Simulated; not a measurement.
# BiPbCl5: a closer look at a trial structure, part 3 of 4

This session takes a relaxed cell of BiPbCl5 and sets out to repeat the electronic structure at other levels of theory.

DFT PBE, scalar-relativistic, plane waves, PAW. Earlier steps stand in the parts before.

## (5) Level of theory: PBE with spin-orbit coupling

input.yaml

```yaml
crystal:
  lattice:
    - [4.3528099, 0.0, 0.0]
    - [-0.0495144, 6.0571913, 0.0]
    - [-0.0050477, -0.4210154, 9.1169327]
  atoms:
    - { symbol: Bi, position: [0.000782, 0.777993, 0.488098] }
    - { symbol: Pb, position: [0.498472, 0.819941, 0.929611] }
    - { symbol: Cl, position: [0.997717, 0.389865, 0.38305] }
    - { symbol: Cl, position: [0.997534, 0.572515, 0.746571] }
    - { symbol: Cl, position: [0.50047, 0.841178, 0.297261] }
    - { symbol: Cl, position: [0.501831, 0.007385, 0.657437] }
    - { symbol: Cl, position: [0.003196, 0.091123, 0.997973] }
basis:
  ecutwfc: 420
kpoints:
  mp_grid: { grid: [6, 4, 4] }
  band_path:
    path:
      - [[0.0, 0.0, 0.0], [-0.5, 0.0, 0.0]]
      - [[0.0, 0.0, -0.5], [0.0, 0.0, 0.0], [0.0, -0.5, 0.0]]
      - [[0.5, -0.5, 0.5], [0.0, 0.0, 0.0], [0.0, -0.5, 0.5]]
      - [[0.5, -0.5, 0.0], [0.0, 0.0, 0.0], [-0.5, 0.0, 0.5]]
    npoints: 10
hamiltonian:
  xc: pbe
scf:
  occupations: { method: gaussian, width: 0.02 }
output:
  forces: true
  stress: true
  eigenvalues: true
  populations: true
  dos: { projected: true, de: 0.02 }
  bader: false
  write_density: true
  write_potential: true
  elf: true
  volumetric_format: npy
magnetization:
  noncollinear: true
  spin_orbit: true
```

The run is started by

```console
dft run input.yaml --threads 4 --pin off --max-ram 8192MiB --backend cpu --events-out ev --progress --plain --runs-dir out
```

The program printed:

```text
Warning: RAYON_NUM_THREADS=4 ignored (pool sized by the plan → 4); use --threads N
Engine: dft, aarch64-unknown-linux-gnu
Pseudopotentials: kind: paw_fr
Pseudopotential: Bi, paw_fr, valence charge 15, recommended cutoff 420 eV (normal), Bi.paw#standard-fr
Pseudopotential: Pb, paw_fr, valence charge 14, recommended cutoff 420 eV (normal), Pb.paw#standard-fr
Pseudopotential: Cl, paw_fr, valence charge 7, recommended cutoff 420 eV (normal), Cl.paw#standard-fr
Functional definition: PBE
  parameter kappa = 0.804
  parameter beta = 0.06672455060314922
  exchange = pbe_x(kappa = kappa, mu = beta*pi^2/3)
  correlation = pbe_c(beta = beta)
non-collinear run that drives no moment, with spin-orbit: no starting moment large enough to seed its density (crystal.atoms[].spin), no starting occupations that ask for one, no magnetisation constraint and no magnetic field, so the semilocal B_xc is pinned to zero
Crystal: 7 atoms, lattice volume = 240.375 Å³
Basis set: ecut = 420 eV, 4693 PW (Γ), exchange–correlation on 60×90×128 points (8 copies of the dense FFT grid, shifted against one another)
Bands: 78, of which v1, the nominal top of the filled ones, is band 64 counted from 1 (63 counted from 0)
Symmetry: 1 space group operations + 1 with time reversal
Magnetic group: BNS 1.2 (UNI 2), of the structure as read, at distance tolerance 6.2e-5 Å
k-points: 52 of 96 (time reversal used)
Projection manifold: j_resolved (fully-relativistic pseudo-atomic orbitals)
Non-local potential: Bi, projectors of the file, l = 0: 2, l = 1: 4, l = 2: 4, l = 3: 4
Non-local potential: Pb, projectors of the file, l = 0: 2, l = 1: 4, l = 2: 4, l = 3: 4
Non-local potential: Cl, projectors of the file, l = 0: 2, l = 1: 4, l = 2: 4
PAW form: soft (Blöchl's): semilocal exchange-correlation on the pseudo side does not see the compensation charge
PAW one-centre angular grid: Bi, 590 points (default); XC on 96 Gauss nodes
PAW one-centre angular grid: Pb, 590 points (default); XC on 96 Gauss nodes
PAW one-centre angular grid: Cl, 110 points (default); XC on 64 Gauss nodes
Initial density: superposition of atomic densities (chi_scale 0.1, normalization cell, long waves kept (reshape's long-wave potential 0.22 eV rms))
Initial wavefunctions: pseudopotential atomic-orbital guess
Functional: x = pbe(κ = 0.804, μ = 0.2195149727645171), c = pbe(β = 0.06672455060314922)
SCF iter   1: F=—  HF=-29788.025703 eV  |F-HF|=—  |Δ(HF+E_count)|=         —  Δρ=2.56e-2  dr2=2.36e0  dr2_m=0.00e0 (ungated)  ethr=3.10e-3  |M|=0.00e0 ∫|m|=0.00e0 μB  |m|>n=0.0e0 m-floor=0.0e0 τ_xc=0.0e0  β_m=0.30  ⟨swp⟩=7.0  Hψ=18289  notcnv=0  defer=111
preconditioner: auto → Resta (q_TF=auto, 2.188 Å⁻¹)  ε∞=3.3  [insulator: Δε(μ)=1.792 eV  Ē_g=11.563 eV  σ=0.020 eV  W_gap=1.00  n_scr=42 (ndim 8)  ℏωp=17.6 eV  f_vac=0.146  D(μ)=0.00/eV (n_scr^D=0)  ε∞_Penn≈3.3]
spin=Noncollinear: Resta preconditioning applied to the charge; magnetization (m_x, m_y, m_z) channels mix plain (no charge-response kernel on spin).
SCF iter   2: F=—  HF=-29787.557773 eV  |F-HF|=—  |Δ(HF+E_count)|=   4.68e-1  Δρ=1.64e-2  dr2=8.66e-1  dr2_m=0.00e0 (ungated)  ethr=3.10e-3  |M|=0.00e0 ∫|m|=0.00e0 μB  |m|>n=0.0e0 m-floor=0.0e0 τ_xc=0.0e0  β_m=0.52  ⟨swp⟩=2.0  Hψ=5058  notcnv=0  defer=350
SCF iter   3: F=—  HF=-29787.362734 eV  |F-HF|=—  |Δ(HF+E_count)|=   1.95e-1  Δρ=4.32e-3  dr2=4.59e-2  dr2_m=0.00e0 (ungated)  ethr=1.35e-3  |M|=0.00e0 ∫|m|=0.00e0 μB  |m|>n=0.0e0 m-floor=0.0e0 τ_xc=0.0e0  β_m=0.69  ⟨swp⟩=3.1  Hψ=8217  notcnv=0  defer=371
SCF iter   4: F=—  HF=-29787.375109 eV  |F-HF|=—  |Δ(HF+E_count)|=   1.24e-2  Δρ=1.22e-3  dr2=6.49e-3  dr2_m=0.00e0 (ungated)  ethr=7.16e-5  |M|=0.00e0 ∫|m|=0.00e0 μB  |m|>n=0.0e0 m-floor=0.0e0 τ_xc=0.0e0  β_m=0.72  ⟨swp⟩=2.0  Hψ=6444  notcnv=0  defer=464
SCF iter   5: F=—  HF=-29787.377715 eV  |F-HF|=—  |Δ(HF+E_count)|=   2.61e-3  Δρ=3.90e-4  dr2=7.93e-4  dr2_m=0.00e0 (ungated)  ethr=1.01e-5  |M|=0.00e0 ∫|m|=0.00e0 μB  |m|>n=0.0e0 m-floor=0.0e0 τ_xc=0.0e0  β_m=0.79  ⟨swp⟩=2.0  Hψ=5515  notcnv=0  defer=476
SCF iter   6: F=—  HF=-29787.378392 eV  |F-HF|=—  |Δ(HF+E_count)|=   6.78e-4  Δρ=1.63e-4  dr2=1.07e-4  dr2_m=0.00e0 (ungated)  ethr=1.24e-6  |M|=0.00e0 ∫|m|=0.00e0 μB  |m|>n=0.0e0 m-floor=0.0e0 τ_xc=0.0e0  β_m=0.87  ⟨swp⟩=2.0  Hψ=5498  notcnv=0  defer=476
SCF iter   7: F=—  HF=-29787.378529 eV  |F-HF|=—  |Δ(HF+E_count)|=   1.37e-4  Δρ=4.41e-5  dr2=7.61e-6  dr2_m=0.00e0 (ungated)  ethr=1.67e-7  |M|=0.00e0 ∫|m|=0.00e0 μB  |m|>n=0.0e0 m-floor=0.0e0 τ_xc=0.0e0  β_m=0.90  ⟨swp⟩=2.0  Hψ=5346  notcnv=0  defer=476
SCF iter   8: F=—  HF=-29787.378574 eV  |F-HF|=—  |Δ(HF+E_count)|=   4.53e-5  Δρ=1.85e-5  dr2=1.44e-6  dr2_m=0.00e0 (ungated)  ethr=1.19e-8  |M|=0.00e0 ∫|m|=0.00e0 μB  |m|>n=0.0e0 m-floor=0.0e0 τ_xc=0.0e0  β_m=0.88  ⟨swp⟩=2.2  Hψ=5613  notcnv=0  defer=476
SCF iter   9: F=-29787.378575 eV  HF=-29787.378575 eV  |F-HF|=4.76e-8  |Δ(HF+E_count)|=   8.26e-7  Δρ=4.77e-6  dr2=9.33e-8  dr2_m=0.00e0 (ungated)  ethr=1.56e-10  |M|=0.00e0 ∫|m|=0.00e0 μB  |m|>n=0.0e0 m-floor=0.0e0 τ_xc=0.0e0  ⟨swp⟩=21.6  Hψ=39943  notcnv=0
SCF 1 converged in 9 iterations: F = -29787.378575 eV  dr2 = 9.33e-8
NSCF: frozen V_eff on 74 k-points
SCF converged after 9 iterations
Magnetization: |M| = 0.0000 μB,  M = (+0.0000, +0.0000, +0.0000) μB
Absolute magnetization: 0.0000 μB (∫|m|)
  site 0: m = (+0.0000, +0.0000, +0.0000) μB, |m| = 0.0000 μB  (R = 1.03 Å)
  site 1: m = (+0.0000, +0.0000, +0.0000) μB, |m| = 0.0000 μB  (R = 1.14 Å)
  site 2: m = (+0.0000, +0.0000, +0.0000) μB, |m| = 0.0000 μB  (R = 1.03 Å)
  site 3: m = (+0.0000, +0.0000, +0.0000) μB, |m| = 0.0000 μB  (R = 1.12 Å)
  site 4: m = (+0.0000, +0.0000, +0.0000) μB, |m| = 0.0000 μB  (R = 1.16 Å)
  site 5: m = (+0.0000, +0.0000, +0.0000) μB, |m| = 0.0000 μB  (R = 1.15 Å)
  site 6: m = (+0.0000, +0.0000, +0.0000) μB, |m| = 0.0000 μB  (R = 1.14 Å)
Free energy (F): -29787.378575 eV
Harris-Foulkes:  -29787.378575 eV  (|F-HF|=4.76e-8)
Internal energy: -29787.378575 eV  (E = F + TS)
E sigma→0 (E₀):  -29787.378575 eV
Fermi energy:    2.631771 eV
--- Per-component energies (eV) ---
  E_band       = -478.208960
  E_kinetic    = 1389.409376
  E_local      = -5329.979224  (includes V_loc(G=0)·N_el)
  E_nonlocal   = 1056.893811
  E_hartree    = 1945.291905
  E_xc         = -907.012043
  E_vxc        = -884.817135  (∫ρ·V_xc dr)
  E_paw        = -24443.142688  (= ΣΔE_a)
  E_vpaw       = -600.300115  (= ΣTr[D̂ρ^β])
  E_aug_tail   = 0.000133  (compensation charges beyond the density's cutoff)
  E_ewald      = -3498.839845
  E_smearing   = -0.000000  (= −TS)
  E_closure    = -0.000000  (closes the sum)
  Σ components = -29787.378575   (vs F -29787.378575, Δ=0.00e0)
--- Forces (eV/Å), atoms counted from 1 ---
  atom   1  Bi    -0.00313586    -0.04344639    -0.01044997
  atom   2  Pb     0.00425822     0.03346433    -0.03082827
  atom   3  Cl    -0.00013680     0.00706824    -0.00434880
  atom   4  Cl    -0.00031966    -0.02199191     0.00964308
  atom   5  Cl     0.00133220     0.01267394    -0.03907883
  atom   6  Cl     0.00099748     0.01867075     0.07969572
  atom   7  Cl    -0.00300445    -0.00651084    -0.00456952
  max |Σ_I F_I| component: 7.19e-5 eV/Å
--- Stress (GPa, compression-positive) ---
        0.115560       0.009105       0.000500
        0.009105       0.074190       0.032300
        0.000500       0.032300       0.046388
  P = ⅓ Tr σ = 0.0787 GPa (0.787 kbar)
--- Band table (eV; the first three rows and the last of 52) ---
  k-point 0: bands = ["-22.1798", "-22.1798", "-22.1264", "-22.1264", "-19.2051", "-19.2051", "-19.1609", "-19.1609", "-19.1326", "-19.1326", "-15.2088", "-15.2088", "-15.1784", "-15.1784", "-12.7645", "-12.7645", "-12.6305", "-12.6305", "-12.6079", "-12.6079", "-12.4794", "-12.4794", "-11.9209", "-11.9209", "-11.6018", "-11.6018", "-11.3603", "-11.3603", "-11.3153", "-11.3153", "-7.1751", "-7.1751", "-4.5020", "-4.5020", "-1.6281", "-1.6281", "-1.1340", "-1.1340", "-0.9676", "-0.9676", "-0.5052", "-0.5052", "-0.2211", "-0.2211", "-0.0620", "-0.0620", "0.1753", "0.1753", "0.3895", "0.3895", "0.6185", "0.6185", "0.6564", "0.6564", "0.8143", "0.8143", "0.8699", "0.8699", "1.0638", "1.0638", "1.1337", "1.1337", "1.3467", "1.3467", "3.9993", "3.9993", "4.9435", "4.9435", "5.6551", "5.6551", "6.1974", "6.1974", "6.5411", "6.5411", "7.4020", "7.4020", "8.6359", "8.6359"]
  k-point 1: bands = ["-22.1798", "-22.1798", "-22.1264", "-22.1264", "-19.2051", "-19.2051", "-19.1609", "-19.1609", "-19.1326", "-19.1326", "-15.2088", "-15.2087", "-15.1784", "-15.1784", "-12.7611", "-12.7543", "-12.6285", "-12.6267", "-12.6075", "-12.6070", "-12.4886", "-12.4776", "-11.9505", "-11.9475", "-11.5988", "-11.5958", "-11.3585", "-11.3501", "-11.3090", "-11.2975", "-7.1690", "-7.1685", "-4.5166", "-4.5149", "-1.6688", "-1.6424", "-1.1972", "-1.1448", "-0.9668", "-0.9638", "-0.4637", "-0.4285", "-0.2890", "-0.2854", "-0.0444", "-0.0194", "0.2465", "0.2487", "0.3972", "0.4164", "0.5433", "0.5485", "0.6303", "0.6351", "0.8489", "0.8571", "0.8998", "0.9160", "1.0644", "1.0718", "1.1352", "1.1727", "1.3418", "1.3848", "3.9546", "3.9588", "4.9060", "4.9580", "5.5799", "5.6406", "6.0857", "6.1781", "6.5062", "6.5912", "7.3633", "7.3686", "8.8510", "8.9178"]
  k-point 2: bands = ["-22.1798", "-22.1798", "-22.1264", "-22.1264", "-19.2051", "-19.2051", "-19.1609", "-19.1609", "-19.1326", "-19.1326", "-15.2087", "-15.2087", "-15.1784", "-15.1784", "-12.7510", "-12.7510", "-12.6244", "-12.6244", "-12.6061", "-12.6061", "-12.4873", "-12.4873", "-11.9753", "-11.9753", "-11.5943", "-11.5943", "-11.3502", "-11.3502", "-11.2896", "-11.2896", "-7.1624", "-7.1624", "-4.5296", "-4.5296", "-1.6869", "-1.6869", "-1.1987", "-1.1987", "-0.9488", "-0.9488", "-0.4392", "-0.4392", "-0.2882", "-0.2882", "-0.0327", "-0.0327", "0.3043", "0.3043", "0.4130", "0.4130", "0.4839", "0.4839", "0.6275", "0.6275", "0.8945", "0.8945", "0.9579", "0.9579", "1.0746", "1.0746", "1.1682", "1.1682", "1.3668", "1.3668", "3.9124", "3.9124", "4.9176", "4.9176", "5.5623", "5.5623", "6.0675", "6.0675", "6.5679", "6.5679", "7.3363", "7.3363", "9.2170", "9.2170"]
  k-point 51: bands = ["-22.1787", "-22.1787", "-22.1264", "-22.1264", "-19.2026", "-19.2026", "-19.1623", "-19.1623", "-19.1336", "-19.1336", "-15.2095", "-15.2095", "-15.1853", "-15.1853", "-12.7563", "-12.7563", "-12.7042", "-12.7042", "-12.5977", "-12.5977", "-11.9211", "-11.9211", "-11.9009", "-11.9009", "-11.6223", "-11.6223", "-11.4427", "-11.4427", "-11.1241", "-11.1241", "-7.6575", "-7.6575", "-4.9614", "-4.9614", "-2.0099", "-2.0099", "-1.6185", "-1.6185", "-1.2527", "-1.2527", "-1.0432", "-1.0432", "-0.4671", "-0.4671", "-0.3049", "-0.3049", "0.3304", "0.3304", "0.4639", "0.4639", "0.5168", "0.5168", "0.6041", "0.6041", "0.7255", "0.7255", "1.1056", "1.1056", "1.1521", "1.1521", "1.2370", "1.2370", "1.4308", "1.4308", "4.2216", "4.2216", "5.2945", "5.2945", "5.9898", "5.9898", "6.6335", "6.6335", "7.0397", "7.0397", "7.4890", "7.4890", "9.7474", "9.7474"]
--- Löwdin populations: 7 sites ---
  site symbol       q [e]
     0     Bi     13.8542
     1     Pb     13.2049
     2     Cl      7.3337
     3     Cl      7.3465
     4     Cl      7.3532
     5     Cl      7.3352
     6     Cl      7.3574
  spilling = 0.003359 (of n_electrons = 64.000000)
```

Run time: 3.4 min. Hardware: 4 threads of Arm Neoverse V2, shared host; peak memory 2.7 GiB.

By site:

```csv
atom,Löwdin electrons
Bi1,13.85
Pb2,13.21
Cl3,7.33
Cl4,7.35
Cl5,7.35
Cl6,7.34
Cl7,7.36
```

The Löwdin counts miss 0.21 of the 64 electrons, which the atomic orbitals do not span, so they are no charges.

From bands.tsv, the levels nearest the gap at the path's corners, in eV from the valence-band top:

```
point  band 61  band 62  band 63  band 64  band 65  band 66  band 67  band 68
    Γ    -0.30    -0.30    -0.08    -0.08     2.57     2.57     3.51     3.51
    X    -0.27    -0.27    -0.15    -0.15     2.95     2.95     3.98     3.98
    Y    -0.26    -0.26    -0.06    -0.06     2.48     2.48     3.49     3.49
    Γ    -0.30    -0.30    -0.08    -0.08     2.57     2.57     3.51     3.51
    Z    -0.27    -0.27    -0.11    -0.11     2.52     2.52     3.32     3.32
   R2    -0.19    -0.19     0.00     0.00     2.79     2.79     3.86     3.86
    Γ    -0.30    -0.30    -0.08    -0.08     2.57     2.57     3.51     3.51
   T2    -0.32    -0.32    -0.12    -0.12     2.50     2.50     3.35     3.35
   U2    -0.36    -0.36    -0.17    -0.17     2.84     2.84     4.01     4.01
    Γ    -0.30    -0.30    -0.08    -0.08     2.57     2.57     3.51     3.51
   V2    -0.26    -0.26    -0.21    -0.21     3.01     3.01     3.90     3.90
```

Highest filled and lowest empty level along the path:

```
distance (1/Å)  highest filled (eV)  lowest empty (eV)
          0.00                -0.08               2.57
          0.29                -0.05               2.65
          0.58                -0.16               2.86
          0.76                -0.06               2.48
          0.89                -0.05               2.52
          1.03                -0.08               2.57
          1.22                -0.05               2.46
          1.43                -0.06               2.43
          1.59                 0.00               2.79
          1.96                -0.08               2.66
          2.34                -0.07               2.51
          2.65                -0.09               2.49
          2.89                -0.15               2.40
          3.14                -0.12               2.50
          3.40                -0.10               2.72
          3.76                -0.03               2.52
          4.10                -0.07               2.55
          4.42                -0.03               2.71
          4.74                -0.18               2.98
```

States per cell in windows of 1 eV, from dos.tsv and pdos.tsv (zero at the valence-band top):

```csv
from,to,total,Bi 6p,Pb 6s,Pb 6p,Cl 3p
-8,-7,0.00,0.00,0.00,0.00,0.00
-7,-6,1.71,0.00,1.30,0.00,0.33
-6,-5,0.29,0.00,0.21,0.00,0.05
-5,-4,0.00,0.00,0.00,0.00,0.00
-4,-3,2.10,0.64,0.00,0.04,1.36
-3,-2,5.35,0.74,0.01,0.37,4.10
-2,-1,8.71,0.12,0.04,0.47,7.94
-1,0,13.74,0.09,0.30,0.13,12.91
0,1,0.10,0.00,0.01,0.00,0.09
1,2,0.00,0.00,0.00,0.00,0.00
2,3,1.97,1.07,0.00,0.11,0.67
3,4,1.85,0.24,0.01,1.10,0.37
4,5,3.27,1.62,0.01,0.67,0.68
5,6,4.64,0.91,0.01,2.44,0.86
6,7,0.28,0.02,0.00,0.18,0.06
```

The solved bands begin to run out at 7.2 eV, so nothing above is shown.

Below -8 eV lie 32 or so more states.

Density in a lattice plane of the grid's cell (edges 6.06 and 9.13 Å, at 0.001 of the third edge), which holds Bi and Cl.

Ten even steps from ' ' (0.00 e/Å³) to '@' (7.35 e/Å³):
```
..::::..                        
  ..                            
                                
                ..::::..        
              ..::  ....        
              ..::::::..        
                  ..            
                                
                      ::++++::  
                    ..++@@@@++..
          ..::....  ..==%%##--  
        ..::  ....    ..::::    
          ::..::..              
          ......                
                                
                                
                                
                                
..::::..                        
::    ::                        
```
Columns run along the first of these edges and rows up along the second, over one cell in 16 and 20 even steps from the bottom left corner. Atoms in the plane (fractional): Bi at (0.78, 0.49), Cl at (0.39, 0.38), Cl at (0.57, 0.75), Cl at (0.09, 1.00).

ELF in the same plane.

Ten even steps from ' ' (0.00) to '@' (0.89):
```
@@%%%%@@@@**              ..++%%
@@@@@@@@##..  ..==++++--    ::**
++####++..  ::**%%@@@@%%++    ::
  ....    ..##@@@@%%@@@@%%--    
          ==%%@@%%--**@@%%==    
          ==%%@@@@##%%@@##::    
          ..++%%@@@@%%**--....  
..            ..--==------====--
==      ..::::......--==----++++
++..  ::##%%@@%%++--==::::..--**
++    **@@@@@@@@%%++----....==++
::  ..##@@%%==++%%##--====++++==
    ..##@@%%**%%@@##--::------..
      ==%%@@@@@@@@**..          
      ..==##%%%%##--            
            ::--::              
++####==..                    ::
@@@@@@@@##==                --##
@@@@@@@@@@##--            ..**@@
%%--==@@@@##--            ..**@@
```
Columns run along the first of these edges and rows up along the second, over one cell in 16 and 20 even steps from the bottom left corner. Atoms in the plane (fractional): Bi at (0.78, 0.49), Cl at (0.39, 0.38), Cl at (0.57, 0.75), Cl at (0.09, 1.00).

Both are smooth fields of the valence electrons: close to the nuclei they are not physical.

Maxima of ELF outside the ion cores: 0.90 in the shell around Cl, 0.8 Å from Cl; 0.90 beside Cl, off the lines to its neighbours, 0.8 Å from Cl; 0.53 beside Pb, off the lines to its neighbours, 1.4 Å from Pb.

## (6) The levels side by side

| level | gap (eV) | pressure (GPa) | CPU time | against the first |
| --- | --- | --- | --- | --- |
| PBE | 3.23 | 0.0 | 5.9 min | × 1 |
| r2SCAN | 3.61 | -1.0 | 10 min | × 1.8 |
| PBE with spin-orbit coupling | 2.36 | 0.1 | 13 min | × 2.2 |

All at the geometry relaxed with the first. 

[end of part 3 of 4]
